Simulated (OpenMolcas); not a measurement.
# CoH2S2 (Co(SH)2): a chain of runs, part 3 of 3

OpenMolcas 26.06.

**5. The vertical excitations at CASPT2(11,7)/ANO-R1 (sfX2C, RICD fitting, ipea shift 0.25 Eh, pt2 variant RMS, 4 states averaged) (run 12)**

step12.input

```
* CoH2S2 CASPT2
&GATEWAY
Coord
5
bohr
Co     0.98006866     0.27788423    -0.25524531
S     -0.30229949    -0.06534673     3.53575317
H      1.90754624     0.72569263     4.45958358
S     -0.10527664    -0.12702739    -4.10405051
H     -2.48001987    -0.81120273    -3.63605983
Basis=ANO-R1
Group=NoSym
RICD
&SEWARD
&RASSCF
FileOrb=$CurrDir/step2.RasOrb
Spin=4
Nactel=11 0 0
Inactive=25
Ras2=7
CIRoot=4 4 1
OrbListing=Few
&CASPT2
RMultistate=all
Imaginary=0.3
```

On the command line:

```console
$ export MOLCAS_MEM=1860
$ pymolcas step12.input > step12.log
```

Standard output:

```text
--- Start Module: gateway ---

                                              &GATEWAY

                       available to each process: 1.9 GB of memory, 1 thread

++    Symmetry information:
      ---------------------

                    Character Table for C1

                             E
                    a        1  x, y, xy, Rz, z, xz, Ry, yz, Rx, I
--

++    Basis set information:
      ----------------------

      Basis set label: CO.ANO-R...5S3P2D1F.

      Electronic valence basis set:
      ------------------
      Associated Effective Charge  27.000000 au
      Associated Actual Charge     27.000000 au
      Nuclear Model: Finite nucleus - Gaussian distribution
        Gaussian exponent, Xi/bohr**(-2):  2.87167E+08

      Shell  nPrim  nBasis  Cartesian Spherical Contaminant
         s      20       5        X
         p      12       3        X
         d       9       2                 X
         f       5       1                 X

      Basis set label: S.ANO-R...4S3P1D.

      Electronic valence basis set:
      ------------------
      Associated Effective Charge  16.000000 au
      Associated Actual Charge     16.000000 au
      Nuclear Model: Finite nucleus - Gaussian distribution
        Gaussian exponent, Xi/bohr**(-2):  4.04080E+08

      Shell  nPrim  nBasis  Cartesian Spherical Contaminant
         s      17       4        X
         p      11       3        X
         d       7       1                 X

      Basis set label: H.ANO-R...2S1P.

      Electronic valence basis set:
      ------------------
      Associated Effective Charge   1.000000 au
      Associated Actual Charge      1.000000 au
      Nuclear Model: Finite nucleus - Gaussian distribution
        Gaussian exponent, Xi/bohr**(-2):  2.12482E+09

      Shell  nPrim  nBasis  Cartesian Spherical Contaminant
         s       7       2        X
         p       4       1        X

      Basis set label: S.ANO-R...4S3P1D.

      Electronic valence basis set:
      ------------------
      Associated Effective Charge  16.000000 au
      Associated Actual Charge     16.000000 au
      Nuclear Model: Finite nucleus - Gaussian distribution
        Gaussian exponent, Xi/bohr**(-2):  4.04080E+08

      Shell  nPrim  nBasis  Cartesian Spherical Contaminant
         s      17       4        X
         p      11       3        X
         d       7       1                 X

      Basis set label: H.ANO-R...2S1P.

      Electronic valence basis set:
      ------------------
      Associated Effective Charge   1.000000 au
      Associated Actual Charge      1.000000 au
      Nuclear Model: Finite nucleus - Gaussian distribution
        Gaussian exponent, Xi/bohr**(-2):  2.12482E+09

      Shell  nPrim  nBasis  Cartesian Spherical Contaminant
         s       7       2        X
         p       4       1        X
--

++    Molecular structure info:
      -------------------------

                    ************************************************
                    **** Cartesian Coordinates / bohr, angstrom ****
                    ************************************************

     Center  Label                x              y              z                     x              y              z
        1      CO1              0.980069       0.277884      -0.255245              0.518630       0.147050      -0.135070
        2      S2              -0.302299      -0.065347       3.535753             -0.159970      -0.034580       1.871040
        3      H3               1.907546       0.725693       4.459584              1.009430       0.384020       2.359910
        4      S4              -0.105277      -0.127027      -4.104051             -0.055710      -0.067220      -2.171770
        5      H5              -2.480020      -0.811203      -3.636060             -1.312370      -0.429270      -1.924120

                    ***************************************
                    *    InterNuclear Distances / bohr    *
                    ***************************************

               1 CO1           2 S2            3 H3            4 S4            5 H5
    1 CO1      0.000000
    2 S2       4.016708        0.000000
    3 H3       4.826009        2.522424        0.000000
    4 S4       4.019357        7.642593        8.838236        0.000000
    5 H5       4.958652        7.532176        9.335536        2.515257        0.000000

                    *******************************************
                    *    InterNuclear Distances / angstrom    *
                    *******************************************

               1 CO1           2 S2            3 H3            4 S4            5 H5
    1 CO1      0.000000
    2 S2       2.125550        0.000000
    3 H3       2.553814        1.334809        0.000000
    4 S4       2.126952        4.044286        4.676993        0.000000
    5 H5       2.624006        3.985856        4.940153        1.331017        0.000000
--

            Nuclear Potential Energy            276.31277440 au

--- Stop Module: gateway /rc=_RC_ALL_IS_WELL_ ---
--- Module gateway spent 2 seconds ---

--- Start Module: seward ---

                                              &SEWARD

                       available to each process: 1.9 GB of memory, 1 thread

[... 87 lines left out ...]
      weights                                0.250 0.250 0.250 0.250
[... 38 lines left out ...]
      Convergence after 10 iterations
[... 10 lines left out ...]
      printout of CI-coefficients larger than  0.05 for root  1
[... 1 line left out ...]
      conf/sym  1111111     Coeff  Weight
[... 8 lines left out ...]
      energy=   -2190.359938
[... 6 lines left out ...]
      printout of CI-coefficients larger than  0.05 for root  3
[... 1 line left out ...]
      conf/sym  1111111     Coeff  Weight
[... 9 lines left out ...]
      energy=   -2190.356566
[... 7 lines left out ...]
      Natural orbitals and occupation numbers for root  1
[... 5 lines left out ...]
      Natural orbitals and occupation numbers for root  3
[... 6 lines left out ...]
      *                                                    Final results                                                     *
[... 6 lines left out ...]
      RASSCF energy for state  4                  -2190.35656591
[... 12 lines left out ...]
::    RASSCF root number  1 Total energy:  -2190.36001771
[... 1 line left out ...]
::    RASSCF root number  3 Total energy:  -2190.35659839
[... 38 lines left out ...]
      Von Neumann Entropy (Root   1) =  1.52245
[... 112 lines left out ...]
      Von Neumann Entropy (Root   2) =  1.50301
[... 112 lines left out ...]
      Von Neumann Entropy (Root   3) =  1.63628
[... 114 lines left out ...]
      Von Neumann Entropy (Root   4) =  1.64454
[... 115 lines left out ...]
      Natural orbitals for root   1 are written to the RASORB.1 file
[... 1 line left out ...]
      Natural orbitals for root   3 are written to the RASORB.3 file
[... 1 line left out ...]
      Spin density orbitals for root   1 are written to the SPDORB.1 file
[... 1 line left out ...]
      Spin density orbitals for root   3 are written to the SPDORB.3 file
[... 54 lines left out ...]
      Imaginary shift                            0.30
[... 59 lines left out ...]
  FINAL CASPT2 RESULT:
[... 5 lines left out ...]
      Total energy:           -2191.0512184788
[... 29 lines left out ...]
 Compute H0 matrices for state    2
[... 28 lines left out ...]
      Reference energy:       -2190.3599380373
[... 5 lines left out ...]
      Reference weight:           0.82719
[... 54 lines left out ...]
  FINAL CASPT2 RESULT:
[... 5 lines left out ...]
      Total energy:           -2191.0448046425
[... 29 lines left out ...]
 Compute H0 matrices for state    4
[... 26 lines left out ...]
  FINAL CASPT2 RESULT:

      Reference energy:       -2190.3565659077
      E2 (Non-variational):      -0.6812763971
      Shift correction:          -0.0080971497
      E2 (Variational):          -0.6893735468
      Total energy:           -2191.0459394545
      Residual norm:              0.0000002495
      Reference weight:           0.82751

      Contributions to the CASPT2 correlation energy
      Active & Virtual Only:         -0.2836036055
      One Inactive Excited:          -0.1150499557
      Two Inactive Excited:          -0.2826228359

++ Denominators, etc.
--------------------------------------------------------------------------------------------------------------
 Report on small energy denominators, large coefficients, and large energy contributions.
CASE  SYMM ACTIVE-MIX  NON-ACTIVE INDICES          DENOMINATOR     RHS VALUE       COEFFICIENT     CONTRIBUTION
VJTU     1  Mu1.0001  In1.020                       0.14315647      0.00002335     -0.00017542     -0.00000000
VJTU     1  Mu1.0002  In1.020                       0.14721945      0.00001631     -0.00013695     -0.00000000
VJTU     1  Mu1.0003  In1.020                       0.22233215      0.00005437      0.00749503      0.00000041
[... 45 lines of this table left out ...]
BJAIM    1  Se1.047 In1.023 Se1.048 In1.025         2.06590878     -0.05425334      0.02623275     -0.00142321
--

   (Skipping property calculation,
    use PROP keyword to activate)
--

  Total CASPT2 energies:

  State-specific CASPT2 energies obtained using
  rotated states do not have a well-defined physical
  meaning, however they can be extracted from the
  diagonal of the effective Hamiltonian.

++ Multi-State CASPT2 section:
********************************************************************************
  MULTI-STATE CASPT2 SECTION
--------------------------------------------------------------------------------

  Output diagonal energies have been shifted. Add    2191.0000000000000

  Effective Hamiltonian matrix (Symmetric):

                1               2               3               4
   1     -4382.05117856
   2        -0.00005779  -4382.05214404
   3        -0.00020901     -0.00003614  -4382.04483578
   4        -0.00005566     -0.00016091     -0.00000858  -4382.04597942

       Total RMS-CASPT2 energies:
::    RMS-CASPT2 Root  1     Total energy:  -2191.05215217
::    RMS-CASPT2 Root  2     Total energy:  -2191.05118223
::    RMS-CASPT2 Root  3     Total energy:  -2191.04597468
::    RMS-CASPT2 Root  4     Total energy:  -2191.04482871

       Eigenvectors:
            0.06218279      0.99746911     -0.01059437     -0.03280914
            0.99768810     -0.06262269     -0.02600068     -0.00456311
            0.00673537      0.03250454      0.00475918      0.99943756
            0.02657808      0.00878819      0.99959445     -0.00522486

       In terms of the input states:
           -0.05162340      0.99603002      0.00953164      0.07189137
            0.99595960      0.05186422      0.07215794     -0.01295408
            0.04538252     -0.05883032     -0.42188974      0.90359751
           -0.05779209     -0.04211048      0.90372088      0.42210823

--

  THE ORIGINAL CI ARRAYS ARE NOW MIXED AS LINEAR
  COMBINATIONS, GIVEN BY THE EIGENVECTORS.
  A NEW JOBIPH FILE NAMED 'JOBMIX' IS PREPARED.
********************************************************************************

++ Mixed CI coefficients:
  The CI coefficients for the MIXED state nr.   1
--------------------------------------------------------------------------------
 CI COEFFICIENTS LARGER THAN  5.00E-02
  Occupation of active orbitals, and spin coupling
  of open shells. (u,d: Spin up or down).
  SGUGA info is (Midvert:IsyUp:UpperWalk/LowerWalk)
        Conf  SGUGA info        Occupation    Coefficient         Weight
           1  ( 1:1:   1/   1)   2222uuu        -0.903535       0.816375
           2  ( 1:1:   2/   1)   222u2uu        -0.424943       0.180577

  The CI coefficients for the MIXED state nr.   2
--------------------------------------------------------------------------------
 CI COEFFICIENTS LARGER THAN  5.00E-02
  Occupation of active orbitals, and spin coupling
  of open shells. (u,d: Spin up or down).
  SGUGA info is (Midvert:IsyUp:UpperWalk/LowerWalk)
        Conf  SGUGA info        Occupation    Coefficient         Weight
           2  ( 1:1:   2/   1)   222u2uu        -0.084634       0.007163
           5  ( 2:1:   1/   1)   22u22uu         0.982116       0.964553
           9  ( 2:1:   5/   1)   22uu2u2        -0.056777       0.003224
          10  ( 2:1:   6/   1)   22uuu22        -0.140015       0.019604

  The CI coefficients for the MIXED state nr.   3
--------------------------------------------------------------------------------
 CI COEFFICIENTS LARGER THAN  5.00E-02
  Occupation of active orbitals, and spin coupling
  of open shells. (u,d: Spin up or down).
  SGUGA info is (Midvert:IsyUp:UpperWalk/LowerWalk)
        Conf  SGUGA info        Occupation    Coefficient         Weight
           1  ( 1:1:   1/   1)   2222uuu         0.068623       0.004709
           2  ( 1:1:   2/   1)   222u2uu        -0.053359       0.002847
           4  ( 1:1:   4/   1)   222uuu2        -0.897052       0.804702
           6  ( 2:1:   2/   1)   22u2u2u        -0.173799       0.030206
           7  ( 2:1:   3/   1)   22uu22u         0.389330       0.151578
           8  ( 2:1:   4/   1)   22u2uu2        -0.059271       0.003513

  The CI coefficients for the MIXED state nr.   4
--------------------------------------------------------------------------------
 CI COEFFICIENTS LARGER THAN  5.00E-02
  Occupation of active orbitals, and spin coupling
  of open shells. (u,d: Spin up or down).
  SGUGA info is (Midvert:IsyUp:UpperWalk/LowerWalk)
        Conf  SGUGA info        Occupation    Coefficient         Weight
           3  ( 1:1:   3/   1)   222uu2u        -0.377469       0.142483
           6  ( 2:1:   2/   1)   22u2u2u        -0.128835       0.016598
           8  ( 2:1:   4/   1)   22u2uu2         0.379577       0.144079
           9  ( 2:1:   5/   1)   22uu2u2        -0.830155       0.689157

--

--- Stop Module: caspt2 /rc=_RC_ALL_IS_WELL_ ---
--- Module caspt2 spent 5 seconds ---

.##################.
.# Happy landing! #.
.##################.

    Timing: Wall=15.19 User=13.76 System=1.27
```

Run time: 16 s. Hardware: 1 thread of Arm Neoverse V2, shared host; peak memory 0.1 GiB.

The roots found:

| excited state | energy (eV) |
| --- | --- |
| 1 | 0.026 |
| 2 | 0.168 |
| 3 | 0.199 |

**6. The series**

| run | level | integral approximation | task | partner | energy (Eh) | dipole moment (D) of the reference | wall time |
| --- | --- | --- | --- | --- | --- | --- | --- |
| 1 | ROHF/ANO-R0 (sfX2C) | none | energy | base | -2189.939328 | 3.37 | 5.1 s |
| 2 | CASSCF(11,7)/ANO-R1 (sfX2C, RICD fitting, 5 states averaged) | RICD | excited | base | -2190.359928 | 2.92 | 35 s |
| 3 | CASSCF(11,7)/ANO-R1 (sfX2C, RICD fitting, multiplet size 4, 5 states averaged, second multiplicity 2, second roots 15) | RICD | magnetism | base | -2190.359928 | – | 23 s |
| 4 | CASPT2[IPEA 0](11,7)/ANO-R1 (sfX2C, RICD fitting, ipea shift 0 Eh, multiplet size 4, pt2 variant XMS, 5 states averaged) | RICD | magnetism | base | -2191.075485 | – | 58 s |
| 5 | PC-NEVPT2(11,7)/ANO-R1 (sfX2C, RICD fitting, pt2 variant QD-PC-NEVPT2, 5 states averaged) | RICD | excited | base | -2191.008374 | 2.92 | 14 s |
| 6 | MC-PDFT[tOreLYP](11,7)/ANO-R1 (sfX2C, RICD fitting, 5 states averaged) | RICD | excited | base | -2193.327986 | 2.92 | 14 s |
| 7 | CASPT2[IPEA 0](11,7)/ANO-R1 (sfX2C, RICD fitting, ipea shift 0 Eh, pt2 variant SS) | RICD | energy | other spin | -2191.000716 | 2.72 | 14 s |
| 8 | SC-NEVPT2(11,7)/ANO-R1 (sfX2C, RICD fitting, pt2 variant SC-NEVPT2) | RICD | energy | other spin | -2190.927455 | 2.72 | 13 s |
| 9 | CASPT2[IPEA 0](11,7)/ANO-R1 (sfX2C, RICD fitting, ipea shift 0 Eh, pt2 variant SS) | RICD | energy | base | -2191.063217 | 2.82 | 14 s |
| 10 | SC-NEVPT2(11,7)/ANO-R1 (sfX2C, RICD fitting, pt2 variant SC-NEVPT2) | RICD | energy | base | -2190.997661 | 2.82 | 14 s |
| 11 | CASPT2[IPEA 0](11,7)/ANO-R1 (sfX2C, RICD fitting, casscf thresholds set, ipea shift 0 Eh, pt2 variant MS, real shift 0.3 Eh) | RICD | excited | base | -2191.056640 | 2.92 | 16 s |
| 12 | CASPT2(11,7)/ANO-R1 (sfX2C, RICD fitting, ipea shift 0.25 Eh, pt2 variant RMS, 4 states averaged) | RICD | excited | base | -2191.052152 | 2.89 | 16 s |

**7. Outcome**

What follows sums up all 3 parts.

```
                                                                      quantity           value
                  run 12, CASPT2(11,7)/ANO-R1: energy of the lowest of 4 roots  -2191.05215 Eh
                   run 12, CASPT2(11,7)/ANO-R1: dipole moment (CASSCF density)          2.89 D
run 12, CASPT2(11,7)/ANO-R1: lowest excitation energy within this active space         0.03 eV
```

In words: In run 1 the basis is minimal, so the values are rough. All runs together took 3.9 min, the longest 58 s.
